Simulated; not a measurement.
# Ti3N3O: the cost of one run

Program: an electronic-structure code. Level of theory: DFT PBE, scalar-relativistic, plane waves, PAW. These are calculated values, not measurements.

7 further runs of the same task are left out: 1 for a known fault of the program, 1 that didn't finish, 5 set aside as unsound or not needed. Runs told in other sessions of the task aren't counted.

### 1 The starting structure

The structure is cubic, space group Fm-3m (No. 225). The conventional cell has a = 4.247 Å, b = 4.247 Å, c = 4.247 Å, α = 90.00°, β = 90.00°, γ = 90.00°. Ti (site symmetry m-3m) is surrounded by 6 N at 2.12 Å. Around N (site symmetry m-3m) lie 6 Ti at 2.12 Å.

Structure file:

```xyz
2
Lattice="0.0000 2.1233 2.1233 2.1233 0.0000 2.1233 2.1233 2.1233 0.0000" Properties=species:S:1:pos:R:3 pbc="T T T"
Ti    0.0000    0.0000    0.0000
N     2.1233    2.1233    2.1233
```

It is the result of an earlier relaxation at this level (volume 9.57 Å³/atom; gap on the mesh: none (metal)).

### 2 Setting up the map

Atoms count from 1 in the order of the input.

O is moved over the surface cell; relaxed at each place: the height of the adsorbate's atoms; substrate rigid; the origin of the map has the adsorbate above N6.

First coordinate, position of O7 along the first surface vector, from above N6: 8 values from 0.000 to 0.875, periodic. Second coordinate, position of O7 along the second surface vector, from above N6: 8 values from 0.000 to 0.875, periodic.

Relaxed at each point: the height of the adsorbate's atoms; substrate rigid. Points are written as (first, second).

The two vectors of the plane (Å): (3.003, 0.000, 0.000); (0.000, 3.003, 0.000).

### 3 The run at (0/8, 0/8) of the map's two axes

input.yaml reads:

```yaml
crystal:
  lattice:
    - [3.0028555065, 0.0, 0.0]
    - [0.0, 3.0028555065, 0.0]
    - [0.0, 0.0, 19.7584945265]
  atoms:
    - { symbol: Ti, position: [0.5, 0.5, 0.2024445736] }
    - { symbol: "N", position: [0.0, 0.0, 0.2024445736] }
    - { symbol: Ti, position: [0.0, 0.0, 0.3072496201] }
    - { symbol: "N", position: [0.5, 0.5, 0.3055678856] }
    - { symbol: Ti, position: [0.5, 0.5, 0.4076776418] }
    - { symbol: "N", position: [0.0, 0.0, 0.4179718508] }
    - { symbol: O, position: [0.0, 0.0, 0.4878152287] }
basis:
  ecutwfc: 420
kpoints:
  mp_grid: { grid: [9, 9, 1] }
hamiltonian:
  xc: pbe
  pseudopotentials: { kind: paw, paw: { folder: soft_1 } }
scf:
  occupations: { method: gaussian, width: 0.1 }
output:
  forces: true
  eigenvalues: true
relax:
  adjacent_minimum: "off"
  f_tol: 0.025
  max_steps: 16
  constraints: [{ sites: [0, 1, 2, 3, 4, 5] }, { sites: [6], fix: xy }]
efield:
  axis: 3
  dipole_correction: true
  ramp_width: 0.04
```

Command:

```
$ dft run input.yaml --threads 2 --pin off --max-ram 6144MiB --backend cpu --events-out ev --progress --plain --runs-dir out
```

What time and memory should one allow on 2 threads of Arm Neoverse N1, shared host?

About 42 s, with a peak of 0.44 GiB.
